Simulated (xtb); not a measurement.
# GFN2-xTB run of C3H6Sn (SMILES C#[C][SnH2][CH3])

Aim: the vertical ionisation energy of C3H6Sn at GFN2-xTB, from 2 runs. 

The results are computed with xtb 6.7.1.

12 further runs of the same task are left out: 12 set aside as unsound or not needed.

## Step 1: The structure to begin with

C3H6Sn has 10 atoms, charge 0, and is taken as a singlet. SMILES: `C#[C][SnH2][CH3]`. The shape is that of a PBE0-D4/def2-TZVP optimisation.

Bond lengths: C1–C2 1.207 Å, C2–Sn3 2.088 Å, Sn3–C4 2.133 Å, C1–H5 1.066 Å, Sn3–H6 1.706 Å, Sn3–H7 1.706 Å, C4–H8 1.090 Å, C4–H9 1.090 Å, C4–H10 1.090 Å. Some angles: C1–C2–Sn3 178.9°, C2–Sn3–C4 107.7°, C2–C1–H5 179.8°, C2–Sn3–H6 107.5°, C2–Sn3–H7 107.5°, C4–Sn3–H6 111.8°, C4–Sn3–H7 111.8°, Sn3–C4–H8 109.5°, Sn3–C4–H9 110.2°, Sn3–C4–H10 109.5°.

## Step 2: Energy and gradient at GFN2-xTB

The input, coord:

```
$coord
      4.769668738555     -0.223365627931     -2.370094505506  c
      2.686434658768      0.413661048681     -1.694328443339  c
     -0.922186348817      1.454144252900     -0.481502216555  sn
     -2.214003127612     -1.369295549904      2.087580449874  c
      6.610261983941     -0.779512026408     -2.971594330974  h
     -0.674443253879      4.339000154753      0.935603404302  h
     -2.803786651107      1.648597071124     -3.091780912500  h
     -2.274285390987     -3.192692287555      1.132701839101  h
     -4.099004936926     -0.899320662709      2.772606170051  h
     -0.921619430980     -1.487970350530      3.686288751307  h
$end
```

The run is started by

```bash
$ xtb coord --grad --json | tee coord.out
```

The program printed:

```text
* xtb version 6.7.1
[...]
          :  # basis functions                  28          :
[...]
          :  # electrons                        22          :
[...]
          :  Hamiltonian                  GFN2-xTB          :
[...]
          :  net charge                          0          :
          :  unpaired electrons                  0          :
[...]
   *** convergence criteria satisfied after 14 iterations ***
[...]
         ::                     SUMMARY                     ::
         :::::::::::::::::::::::::::::::::::::::::::::::::::::
         :: total energy             -11.452058494480 Eh    ::
         :: gradient norm              0.019893624089 Eh/a0 ::
         :: HOMO-LUMO gap              6.094157875225 eV    ::
         ::.................................................::
         :: SCC energy               -11.648088896059 Eh    ::
         :: -> isotropic ES            0.003606260786 Eh    ::
         :: -> anisotropic ES          0.002107701518 Eh    ::
         :: -> anisotropic XC          0.011968881282 Eh    ::
         :: -> dispersion             -0.005153294590 Eh    ::
         :: repulsion energy           0.196030401579 Eh    ::
         :: add. restraining           0.000000000000 Eh    ::
         :: total charge               0.000000000000 e     ::
         :::::::::::::::::::::::::::::::::::::::::::::::::::::
[...]
        11        2.0000           -0.4144592             -11.2780 (HOMO)
        12                         -0.1905031              -5.1839 (LUMO)
[...]
     #   Z          covCN         q      C6AA      α(0)
     1   6 c        1.914    -0.080    33.303     9.320
     2   6 c        1.869    -0.065    32.892     9.263
     3  50 sn       3.632     0.091   331.082    33.211
     4   6 c        3.657    -0.120    23.130     6.903
     5   1 h        0.927     0.080     1.982     2.201
     6   1 h        0.925    -0.008     3.201     2.798
     7   1 h        0.925    -0.008     3.201     2.798
     8   1 h        0.926     0.039     2.466     2.456
     9   1 h        0.926     0.034     2.533     2.489
    10   1 h        0.926     0.039     2.466     2.456
[...]
     #   Z sym  total        # sym  WBO       # sym  WBO       # sym  WBO
 ---------------------------------------------------------------------------
     1   6 c    3.971 --     2 c    2.920     5 h    0.959
     2   6 c    3.948 --     1 c    2.920     3 sn   0.801
     3  50 sn   3.093 --     2 c    0.801     4 c    0.736     7 h    0.734
                             6 h    0.734
     4   6 c    3.990 --     9 h    0.989     8 h    0.985    10 h    0.985
                             3 sn   0.736
     5   1 h    0.990 --     1 c    0.959
     6   1 h    1.000 --     3 sn   0.734
     7   1 h    1.000 --     3 sn   0.734
     8   1 h    0.999 --     4 c    0.985
     9   1 h    0.998 --     4 c    0.989
    10   1 h    0.999 --     4 c    0.985
 ---------------------------------------------------------------------------
[...]
molecular dipole:
                 x           y           z       tot (Debye)
 q only:       -0.082      -0.034       0.066
   full:       -0.158      -0.393       0.346       1.389
molecular quadrupole (traceless):
[...]
          | TOTAL ENERGY              -11.452058494480 Eh   |
          | GRADIENT NORM               0.019893624089 Eh/α |
          | HOMO-LUMO GAP               6.094157875225 eV   |
           -------------------------------------------------
[...]
```

Standard error:

```text
normal termination of xtb
```

Wall time 0.029 s (1 thread of Intel Xeon 6975P-C (Granite Rapids), shared host).

## Step 3: The doublet cation, same level

The input, xcontrol:

```
$chrg 1
$spin 1
$end
```

The input, mol.xyz:

```xyz
10
start
C      2.524000    -0.118200    -1.254200
C      1.421600     0.218900    -0.896600
Sn    -0.488000     0.769500    -0.254800
C     -1.171600    -0.724600     1.104700
H      3.498000    -0.412500    -1.572500
H     -0.356900     2.296100     0.495100
H     -1.483700     0.872400    -1.636100
H     -1.203500    -1.689500     0.599400
H     -2.169100    -0.475900     1.467200
H     -0.487700    -0.787400     1.950700
```

The run is started by

```bash
$ xtb --grad --json --input xcontrol --parallel 1 -- mol.xyz > out.txt 2> xtb.err
```

The program printed, shortened:

```text
* xtb version 6.7.1
[...]
          :  # basis functions                  28          :
[...]
          :  # electrons                        21          :
[...]
          :  Hamiltonian                  GFN2-xTB          :
[...]
          :  net charge                          1          :
          :  unpaired electrons                  1          :
[...]
   *** convergence criteria satisfied after 19 iterations ***
[...]
         ::                     SUMMARY                     ::
         :::::::::::::::::::::::::::::::::::::::::::::::::::::
         :: total energy             -10.930960582195 Eh    ::
         :: gradient norm              0.046826235622 Eh/a0 ::
         :: HOMO-LUMO gap              5.975757155716 eV    ::
         ::.................................................::
         :: SCC energy               -11.126990983779 Eh    ::
         :: -> isotropic ES            0.093017931727 Eh    ::
         :: -> anisotropic ES         -0.011945295646 Eh    ::
         :: -> anisotropic XC          0.014388848027 Eh    ::
         :: -> dispersion             -0.004183758375 Eh    ::
         :: repulsion energy           0.196030401584 Eh    ::
         :: add. restraining           0.000000000000 Eh    ::
         :: total charge               1.000000000000 e     ::
         :::::::::::::::::::::::::::::::::::::::::::::::::::::
[...]
        11        1.2724           -0.6263610             -17.0441 (HOMO)
        12                         -0.4067559             -11.0684 (LUMO)
[...]
molecular dipole:
                 x           y           z       tot (Debye)
 q only:       -0.107       0.393      -0.204
   full:       -0.174       0.251      -0.073       0.798
molecular quadrupole (traceless):
[...]
          | TOTAL ENERGY              -10.930960582195 Eh   |
          | GRADIENT NORM               0.046826235622 Eh/α |
          | HOMO-LUMO GAP               5.975757155716 eV   |
           -------------------------------------------------
[...]
```

Standard error:

```text
normal termination of xtb
```

Run time: 0.029 s. Hardware: 1 thread of Intel Xeon 6975P-C (Granite Rapids), shared host.

## Step 4: Results

At GFN2-xTB:

| quantity | value |
| --- | --- |
| singlet C3H6Sn: total energy | -11.45206 Eh |
| singlet C3H6Sn: dipole moment | 1.39 D |
| singlet C3H6Sn: HOMO energy | -11.28 eV |
| singlet C3H6Sn: LUMO energy | -5.18 eV |
| singlet C3H6Sn: HOMO–LUMO gap | 6.09 eV |
| singlet C3H6Sn: dispersion energy | -13.53 kJ/mol |
| singlet C3H6Sn: largest force on an atom | 0.470 eV/Å |
| singlet C3H6Sn: mean polarisability (D4 model) | 73.9 bohr³ |
| doublet cation: total energy | -10.93096 Eh |
| doublet cation: HOMO energy (partly filled) | -17.04 eV |
| doublet cation: LUMO energy | -11.07 eV |
| doublet cation: dispersion energy | -10.98 kJ/mol |
| doublet cation: largest force on an atom | 1.357 eV/Å |
| doublet cation: mean polarisability (D4 model) | 68.9 bohr³ |
| vertical ionisation energy (to the doublet cation) | 14.180 eV |

In words: The vertical ionisation energy comes to 14.18 eV (1368 kJ/mol). The largest force (singlet C3H6Sn) is 0.47 eV/Å: the shape isn't a stationary point for this species at this level. xTB total energies overstate such differences by several eV unless an empirical shift is taken off; none is applied here. Mulliken charges (singlet C3H6Sn) run from -0.12 on C4 to +0.09 on Sn3. Mulliken charges (doublet cation) run from -0.10 on C4 to +0.19 on Sn3.
